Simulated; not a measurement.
# Rb2As2Pd: a trial structure relaxed

Where does Rb2As2Pd go from the start given, EuMn2P2 type (P-3m1, No. 164)?

Computed with an electronic-structure code (DFT PBE, scalar-relativistic, plane waves, PAW, unless a step's input says otherwise).

### 1 Starting point

The structure is trigonal, space group P-3m1 (No. 164). Conventional cell: a = 4.807 Å, b = 4.807 Å, c = 8.161 Å, α = 90.00°, β = 90.00°, γ = 120.00°. Around Rb (site symmetry 3m) lie 4 As at 2.94 Å. As (site symmetry 3m) has 4 Rb at 2.94 Å and 3 Pd at 3.49 Å in its first shell of neighbours. Pd (site symmetry -3m) has 6 As at 3.49 Å in its first shell of neighbours.

As a file:

```
CELL_PARAMETERS angstrom
4.80652 0.00000 0.00000
-2.40326 4.16256 0.00000
0.00000 0.00000 8.16052
ATOMIC_POSITIONS crystal
Rb 0.33333 0.66667 0.62000
Rb 0.66667 0.33333 0.38000
As 0.33333 0.66667 0.26000
As 0.66667 0.33333 0.74000
Pd 0.00000 0.00000 0.00000
```

### 2 Probe: one point at the start

File input.yaml:

```yaml
crystal:
  lattice:
    - [4.8065156026, 0.0, 0.0]
    - [-2.4032578013, 4.1625646155, 0.0]
    - [0.0, 0.0, 8.1605218985]
  atoms:
    - { symbol: Rb, position: [0.3333333333, 0.6666666667, 0.62] }
    - { symbol: Rb, position: [0.6666666667, 0.3333333333, 0.38] }
    - { symbol: As, position: [0.3333333333, 0.6666666667, 0.26] }
    - { symbol: As, position: [0.6666666667, 0.3333333333, 0.74] }
    - { symbol: Pd, position: [0.0, 0.0, 0.0] }
basis:
  ecutwfc: 420
kpoints:
  mp_grid: { grid: [6, 6, 2] }
hamiltonian:
  xc: pbe
scf:
  occupations: { method: gaussian, width: 0.1 }
  lower_state_search: "off"
output:
  forces: true
  stress: true
  eigenvalues: true
```

Started as:

```sh
$ dft run input.yaml --threads 1 --pin off --max-ram 2560MiB --backend cpu --events-out ev --progress --plain --runs-dir out
```

The log of the run (excerpt; [...] marks lines left out):

```text
Warning: RAYON_NUM_THREADS=1 ignored (pool sized by the plan → 1); use --threads N
[...]
Pseudopotentials: kind: paw
Pseudopotential: Rb, paw, valence charge 9, recommended cutoff 420 eV (normal), Rb.paw
Pseudopotential: As, paw, valence charge 15, recommended cutoff 420 eV (normal), As.paw
Pseudopotential: Pd, paw, valence charge 18, recommended cutoff 420 eV (normal), Pd.paw
Functional definition: PBE
[...]
Crystal: 5 atoms, lattice volume = 163.271 Å³
Basis set: ecut = 420 eV, 3171 PW (Γ), exchange–correlation on 72×72×120 points (8 copies of the dense FFT grid, shifted against one another)
Bands: 40, of which v1, the nominal top of the filled ones, is band 33 counted from 1 (32 counted from 0)
[...]
SCF converged after 7 iterations
Free energy (F): -23214.453508 eV
[...]
E sigma→0 (E₀):  -23214.439202 eV
Entropy (-TS):   -0.028612 eV (-5.722 meV/atom)
Fermi energy:    5.699630 eV
[...]
--- Forces (eV/Å), atoms counted from 1 ---
  atom   1  Rb     0.00000000    -0.00000000     0.90151063
  atom   2  Rb    -0.00000000     0.00000000    -0.90151063
  atom   3  As    -0.00000000    -0.00000000    -3.52133192
  atom   4  As     0.00000000     0.00000000     3.52133192
  atom   5  Pd    -0.00000000     0.00000000     0.00000000
[...]
--- Stress (GPa, compression-positive) ---
        3.833473       0.000000       0.000000
       -0.000000       3.833473      -0.000000
        0.000000      -0.000000       1.617074
  P = ⅓ Tr σ = 3.0947 GPa (30.947 kbar)
--- Band table (eV; the first three rows and the last of 14) ---
[...]
```

Wall time 6.3 s (1 thread of Arm Neoverse V1, shared host); peak memory 0.42 GiB.

Read-out: pressure 3.1 GPa, largest force 3.52 eV/Å, gap on this mesh none (metal). With stress or forces this large, a rough relaxation on a coarse mesh goes ahead of the careful one.

(Continued in part 2 of 3.)
